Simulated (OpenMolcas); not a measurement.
**Pd²⁺ among point charges: CASSCF levels and susceptibility**

How does a field of 6 point charges split the states of Pd²⁺, and what χT follows?

Program: OpenMolcas 26.06. Level of theory: state-averaged CASSCF, spin-orbit coupling by RASSI with atomic mean-field integrals. These are calculated values, not measurements, unless marked.

1 further run of the same task is left out (it didn't finish).

**1. The atom as given**

- Species: Pd²⁺ (palladium, Z = 46, 44 electrons)
- Basis: ANO-RCC-VTZP [7s6p4d2f1g], 68 functions
- Scalar Hamiltonian: DKH2, point nucleus
- Inactive shells: 1s 2s 2p 3s 3p 3d 4s 4p
- Active space: 8 electrons in 5 orbitals (4d)
- Some configurations of this space: 4d⁸
- Orbitals: optimised for each spin and parity, averaged over all roots

The outer shells:

4d8
```
4d [↑↓][↑↓][↑↓][↑ ][↑ ]
```

The ion sits among 6 point charges of -1.7 e arranged as a tetragonal octahedron (D4h), 1.9 Å from the ion, with the axial distance 2.166 Å. The active orbitals were held to one l.

The work runs as a chain of OpenMolcas steps in one folder; each step below is one input file. Labels, J, g values, rates, χT and fits are worked out afterwards by a script from the matrices that RASSI stores. The input lists half of the charges; inversion (Group=XYZ) makes the rest.

**2. GATEWAY and SEWARD: basis and integrals**

a.inp reads:

```
&GATEWAY
Coord
1

Pd 0.0 0.0 0.0
Basis=ANO-RCC-VTZP
Group=XYZ
NoMove
AngMom=0.0 0.0 0.0
AMFI
XField
3 Angstrom 0
1.900000 0.000000 0.000000 -1.700000
0.000000 1.900000 0.000000 -1.700000
0.000000 0.000000 2.166000 -1.700000
&SEWARD
```

Started as:

```
$ OMP_NUM_THREADS=1 MOLCAS_MEM=1689 MOLCAS_PROJECT=a pymolcas a.inp > a.log
```

Standard output:

```text
Basis set label: PD.ANO-RCC...7S6P4D2F1G.

      Electronic valence basis set:
      ------------------
      Associated Effective Charge  46.000000 au
      Associated Actual Charge     46.000000 au
      Nuclear Model: Point charge

      Shell  nPrim  nBasis  Cartesian Spherical Contaminant
         s      21       7        X
         p      18       6        X
         d      13       4                 X
         f       6       2                 X
         g       4       1                 X
                  Relativistic Douglas-Kroll-Hess integrals:
                    - DKH order of Hamiltonian: 2
                    - DKH order of Properties : 0
                  Atomic mean-field integrals
```

**3. CASSCF: triplets of even parity, 10 roots**

a.inp reads:

```
&RASSCF
FileOrb=start.orb
Symmetry=1
Spin=3
nActEl=8 0 0
Inactive=9 9
Ras2=5 0
CIRoot=10 10 1
SDav=10
CIMx=300
Iter=120 100
PrWF=0.3
OrbListing=Nothing
MaxOrb=0
SupSym
1
20 4 5 6 7 8 10 11 12 13 14 18 19 20 21 22 23 24 25 26 27
0
>>> COPY $Project.JobIph JOB001
```

Started as:

```
$ OMP_NUM_THREADS=1 MOLCAS_MEM=1689 MOLCAS_PROJECT=a pymolcas a.inp > a.log
```

start.orb holds the contracted functions of the basis, ordered by shell, or the orbitals of the step before.

Standard output (excerpt; [...] marks lines left out):

```text
[...]
      Number of active orbitals                  5
[...]
      Spin quantum number                      1.0
[...]
      Active orbitals                            5   0
[...]
      Number of CSFs                            10
      Number of root(s) required                10
[...]
      Convergence after  9 iterations
[...]
      Natural orbitals and occupation numbers for root  1
      sym 1:   2.000000   1.000000   1.000000   2.000000   2.000000
      Natural orbitals and occupation numbers for root  2
      sym 1:   1.064706   1.935294   2.000000   1.064706   1.935294
      Natural orbitals and occupation numbers for root  3
      sym 1:   1.064706   1.935294   1.064706   1.935294   2.000000
::    RASSCF root number  1 Total energy:  -5046.55532832
::    RASSCF root number  2 Total energy:  -5046.52401493
::    RASSCF root number  3 Total energy:  -5046.52401493
[...]
::    RASSCF root number  7 Total energy:  -5046.48825981
::    RASSCF root number  8 Total energy:  -5046.44309803
::    RASSCF root number  9 Total energy:  -5046.43368876
::    RASSCF root number 10 Total energy:  -5046.43368876
```

**4. CASSCF: singlets of even parity, 15 roots**

a.inp reads:

```
&RASSCF
FileOrb=start.orb
Symmetry=1
Spin=1
nActEl=8 0 0
Inactive=9 9
Ras2=5 0
CIRoot=15 15 1
SDav=15
CIMx=300
Iter=120 100
PrWF=0.3
OrbListing=Nothing
MaxOrb=0
SupSym
1
20 4 5 6 7 8 10 11 12 13 14 18 19 20 21 22 23 24 25 26 27
0
>>> COPY $Project.JobIph JOB002
```

Started as:

```
$ OMP_NUM_THREADS=1 MOLCAS_MEM=1689 MOLCAS_PROJECT=a pymolcas a.inp > a.log
```

Standard output (excerpt; [...] marks lines left out):

```text
[...]
      Number of active orbitals                  5
[...]
      Spin quantum number                      0.0
[...]
      Active orbitals                            5   0
[...]
      Number of CSFs                            15
      Number of root(s) required                15
[...]
      Convergence after  7 iterations
[...]
      Natural orbitals and occupation numbers for root  1
      sym 1:   1.997629   1.776563   0.299207   1.963300   1.963300
      Natural orbitals and occupation numbers for root  2
      sym 1:   2.000000   1.027998   1.972002   1.972002   1.027998
      Natural orbitals and occupation numbers for root  3
      sym 1:   1.907992   1.907992   2.000000   1.092008   1.092008
::    RASSCF root number  1 Total energy:  -5046.50047926
::    RASSCF root number  2 Total energy:  -5046.48573303
::    RASSCF root number  3 Total energy:  -5046.46114595
[...]
::    RASSCF root number 12 Total energy:  -5046.40743797
::    RASSCF root number 13 Total energy:  -5046.39592475
::    RASSCF root number 14 Total energy:  -5046.39421580
::    RASSCF root number 15 Total energy:  -5046.28859076
```

**5. State interaction with spin-orbit coupling**

a.inp reads:

```
&RASSI
NrOfJobIphs=2 10 15
1 2 3 4 5 6 7 8 9 10
1 2 3 4 5 6 7 8 9 10 11 12 13 14 15
IphNames
JOB001
JOB002
EJob
SpinOrbit
DIPRint=1.0
SOCoupling=1000.0
Subsets=2
Property=9
'ANGMOM' 1 'ANGMOM' 2 'ANGMOM' 3 'MLTPL  1' 1 'MLTPL  1' 2 'MLTPL  1' 3
'AMFI' 1 'AMFI' 2 'AMFI' 3
SOProperty=3
'ANGMOM' 1 'ANGMOM' 2 'ANGMOM' 3
```

Started as:

```
$ OMP_NUM_THREADS=1 MOLCAS_MEM=1689 MOLCAS_PROJECT=a pymolcas a.inp > a.log
```

Standard output (excerpt; [...] marks lines left out):

```text
SPIN-FREE ENERGIES:
  (Shifted by EMIN (a.u.) =      -5046.5553283235)
 SF State       Relative EMIN(au)   Rel lowest level(eV)    D:o, cm**(-1)      L_eff
     1             0.0000000000        0.0000000000              0.0000         3.0
     2             0.0313133937        0.8520808513           6872.4955         2.9
     3             0.0313133937        0.8520808513           6872.4955         2.9
     4             0.0425017420        1.1565313174           9328.0542         3.0
     5             0.0484821591        1.3192667578          10640.6040         2.4
    11             0.0548490651        1.4925190953          12037.9783         2.9
     7             0.0670685181        1.8250273498          14719.8383         3.0
     6             0.0670685181        1.8250273498          14719.8383         3.0
    12             0.0695952914        1.8937843541          15274.4009         2.6
    13             0.0941823772        2.5628330444          20670.6425         2.6
[...]
Eigenvalues of complex Hamiltonian:
   -----------------------------------
  (Shifted by EMIN (a.u.) =      -5046.5553283235)
 SO State       Relative EMIN(au)   Rel lowest level(eV)    D:o, cm**(-1)     J-value
     1            -0.0028722767        0.0000000000              0.0000         3.1
     2            -0.0027786276        0.0025483216             20.5536         2.8
     3            -0.0027786276        0.0025483216             20.5536         2.8
     4             0.0235631462        0.7193445035           5801.9047         2.3
     5             0.0252979890        0.7665519796           6182.6587         2.0
     6             0.0304968894        0.9080212678           7323.6854         2.6
     7             0.0304968894        0.9080212678           7323.6854         2.6
     8             0.0320459216        0.9501725800           7663.6587         2.7
     9             0.0362402826        1.0643069595           8584.2145         2.0
    10             0.0400662952        1.1684180657           9423.9272         2.8
    11             0.0405381110        1.1812568262           9527.4788         2.7
[...]
```

Time for these steps: 9.7 s (1 thread of Arm Neoverse N1, shared host).

Spin-free states, with their symmetry labels:

```tsv
state	degeneracy	E (cm-1)	free-ion L (%)
3B1	1	0	F (100)
3E	2	6872	F (98)
3B2	1	9328	F (100)
3A2	1	10641	F (64)
1A1	1	12038	D (58)
3E	2	14720	F (100)
1B1	1	15274	D (73)
1E	2	20671	D (77)
1A2	1	20990	G (100)
1B2	1	23446	D (83)
3A2	1	24632	P (64)
1A1	1	25336	G (65)
3E	2	26697	P (97)
1E	2	30336	G (80)
1A1	1	31722	G (92)
1E	2	32458	G (97)
1B1	1	34985	G (73)
1B2	1	35360	G (83)
1A1	1	58542	S (95)
```

With spin-orbit coupling:

| E (cm-1) | Degeneracy | Label | 2S+1 | g |
| --- | --- | --- | --- | --- |
| 0.0 | 1 | B2 | 3 |  |
| 20.6 | 2 | E | 3 | 0.00 0.00 5.08 |
| 5802 | 1 | A1 | 3 |  |
| 6183 | 1 | A2 | 3 |  |
| 7324 | 2 | E | 3 | 0.00 0.00 1.77 |
| 7664 | 1 | B1 | 3 |  |
| 8584 | 1 | B2 | 3 |  |
| 9424 | 1 | B1 | 3 |  |
| 9527 | 1 | A1 | 3 |  |
| 9678 | 2 | E | 3 | 0.00 0.00 2.74 |
| 11270 | 2 | E | 3 | 0.00 0.00 2.65 |
| 13117 | 1 | A1 | 3 |  |
| 14643 | 1 | B1 | 1 |  |
| 15067 | 1 | A2 | 3 |  |
| 15679 | 2 | E | 3 | 0.00 0.00 0.82 |
| 15933 | 1 | B2 | 3 |  |
| 16115 | 1 | A1 | 3 |  |
| 17979 | 1 | B1 | 3 |  |
| 20795 | 2 | E | 1 | 0.00 0.00 1.09 |
| 21803 | 1 | A2 | 1 |  |
| 22947 | 1 | B2 | 1 |  |
| 25030 | 1 | A1 | 3 |  |
| 25725 | 2 | E | 3 | 0.00 0.00 2.78 |
| 26228 | 1 | A1 | 1 |  |

Principal g values are given for doublets only; a zero marks a field direction without first-order Zeeman splitting.

Powder χT (cm³ K/mol): 0.24 at 2 K, 0.60 at 5 K, 1.10 at 10 K, 1.52 at 20 K, 1.70 at 50 K, 1.73 at 100 K, 1.75 at 150 K, 1.76 at 200 K, 1.78 at 250 K, 1.79 at 300 K.

Orbitals of the lowest block (energies include the constant potential of the surroundings):

```tsv
shell	space	energy (hartree)	mean occupation	⟨r²⟩ (bohr²)
1s	inactive	-897.3019	2.000	0.00133
2s	inactive	-132.6224	2.000	0.0224
2p	inactive	-118.5562	6.000	0.0177
3s	inactive	-23.8069	2.000	0.163
3p	inactive	-19.0497	6.000	0.165
3d	inactive	-11.4749	10.000	0.151
4s	inactive	-2.0974	2.000	1.02
4p	inactive	-0.6381	6.000	1.23
4d	RAS2		8.000	2.31
```

**6. Outcome**

| quantity | value |
| --- | --- |
| method | CASSCF |
| spin-free ground state | 3B1, 1-fold in its orbital part |
| first state of the same spin within the active space | 3E at 6870 cm⁻¹ |
| lowest level | 1-fold B2 |
| next level | 20.6 cm⁻¹ |
| χT at 300 K | 1.79 cm³ K/mol |
| effective moment at 300 K | 3.78 μB |

**Reading.** The spin-free ground state (3B1) comes to 100 % from free-ion F terms and keeps the highest spin of the shell. χT at 300 K is 1.79, against 1.00 cm³ K/mol for the spin alone, so orbital moment adds to it. The field of point charges can differ much from that of real complexes. This is an electrostatic model: the charges have no orbitals.
